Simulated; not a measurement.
# LaTaTl3: what a guessed cell relaxes into, part 3 of 3

Where does this trial cell of LaTaTl3 go when cell and atoms are let free?

DFT PBE, scalar-relativistic, plane waves, PAW. The steps go on from the part before.

## (4) Relaxation on the finer mesh

The end of the coarse run is made exact in the group found at a tolerance of 0.06 Å and reduced to its primitive cell.

input.yaml

```yaml
crystal:
  lattice:
    - [5.8528094416, 0.0, 0.0]
    - [0.0, 5.8528094416, 0.0]
    - [0.0, 0.0, 5.8528094416]
  atoms:
    - { symbol: La, position: [0.5, 0.5, 0.5] }
    - { symbol: Ta, position: [0.0, 0.0, 0.0] }
    - { symbol: Tl, position: [0.0, 0.5, 0.5] }
    - { symbol: Tl, position: [0.5, 0.0, 0.5] }
    - { symbol: Tl, position: [0.5, 0.5, 0.0] }
basis:
  ecutwfc: 420
kpoints:
  mp_grid: { grid: [6, 6, 6] }
hamiltonian:
  xc: pbe
scf:
  occupations: { method: gaussian, width: 0.1 }
output:
  forces: true
  stress: true
  eigenvalues: true
relax:
  adjacent_minimum: "off"
  f_tol: 0.01
  max_steps: 80
  cell: { stress_tol: 0.05 }
```

Launch:

```bash
$ dft run input.yaml --threads 1 --pin off --max-ram 2560MiB --backend cpu --events-out ev --progress --plain --runs-dir out
```

The log of the run (excerpt; [...] marks lines left out):

```text
Warning: RAYON_NUM_THREADS=1 ignored (pool sized by the plan → 1); use --threads N
[...]
Pseudopotentials: kind: paw
Pseudopotential: La, paw, valence charge 11, recommended cutoff 420 eV (normal), La.paw
Pseudopotential: Ta, paw, valence charge 13, recommended cutoff 420 eV (normal), Ta.paw
Pseudopotential: Tl, paw, valence charge 13, recommended cutoff 420 eV (normal), Tl.paw
Functional definition: PBE
[...]
Crystal: 5 atoms, lattice volume = 200.490 Å³
[...]
  cell:  # Å, volume = 207.0816 Å³
    - [5.916258621019436, -1.4444474582904269e-34, 5.7777898331617076e-34]
    - [-1.4444474582904269e-34, 5.916258621019436, 0.0]
    - [5.7777898331617076e-34, 0.0, 5.916258621019436]
  atoms:
    - { symbol: La, position: [0.5, 0.5, 0.5] }
    - { symbol: Ta, position: [1.3710865152512128e-35, -3.4277162881754192e-37, -1.0283148864416518e-36] }
    - { symbol: Tl, position: [-2.693505364242511e-46, 0.5, 0.5] }
    - { symbol: Tl, position: [0.5, 1.7138581440338372e-36, 0.5] }
    - { symbol: Tl, position: [0.5, 0.5, 1.0283148864496402e-36] }
```

Run time: 34 s. Hardware: 1 thread of Arm Neoverse V2, shared host; peak memory 0.5 GiB.

Step by step:

| step | E - E(step 1) (eV/cell) | largest force component (eV/Å) | pressure (GPa) | volume (Å³) |
| --- | --- | --- | --- | --- |
| 1 | 0.0000 | 0.0000 | 0.65 | 200.49 |
| 2 | -0.0097 | 0.0000 | 0.30 | 203.96 |
| 3 | -0.0123 | 0.0000 | 0.02 | 207.08 |
| 4 | -0.0133 | 0.0000 | 0.02 | 207.08 |

Step 1 is the start. Step 4 repeats the geometry before it on a plane-wave basis chosen anew for that cell, so its energy need not be comparable with the rows above.

|  | before | after | change |
| --- | --- | --- | --- |
| a (Å) | 5.853 | 5.916 | +1.1 % |
| b (Å) | 5.853 | 5.916 | +1.1 % |
| c (Å) | 5.853 | 5.916 | +1.1 % |
| volume (Å³/atom) | 40.10 | 41.42 | +3.3 % |
| shortest distance (Å) | 2.926 | 2.958 | +1.1 % |
| space group (0.01 Å) | Pm-3m | Pm-3m | same |

The run keeps the 48 symmetry operations of the start, so it could not have lowered the symmetry.

## (5) What came out

The summary covers parts 1 to 3. Changes of volume or cell count from the first structure of part 1.

| quantity | value |
| --- | --- |
| symmetry at the end (tolerance 0.05 Å) | space group Pm-3m (No. 221) |
| conventional cell | a = 5.916 Å, b = 5.916 Å, c = 5.916 Å, α = 90.00°, β = 90.00°, γ = 90.00° |
| volume | 41.42 Å³/atom |
| energy over the elements | +1.81 eV/atom |
| gap on the mesh | none (metal) |

The space group Pm-3m (No. 221) is kept, and the volume per atom grows by 45.1 % from the first guess. The formation energy is positive, so the separate elements lie lower. No finished test with a distortion of lower symmetry is shown, so the end may be a saddle point. Spin-orbit coupling is left out for La, Ta, Tl.
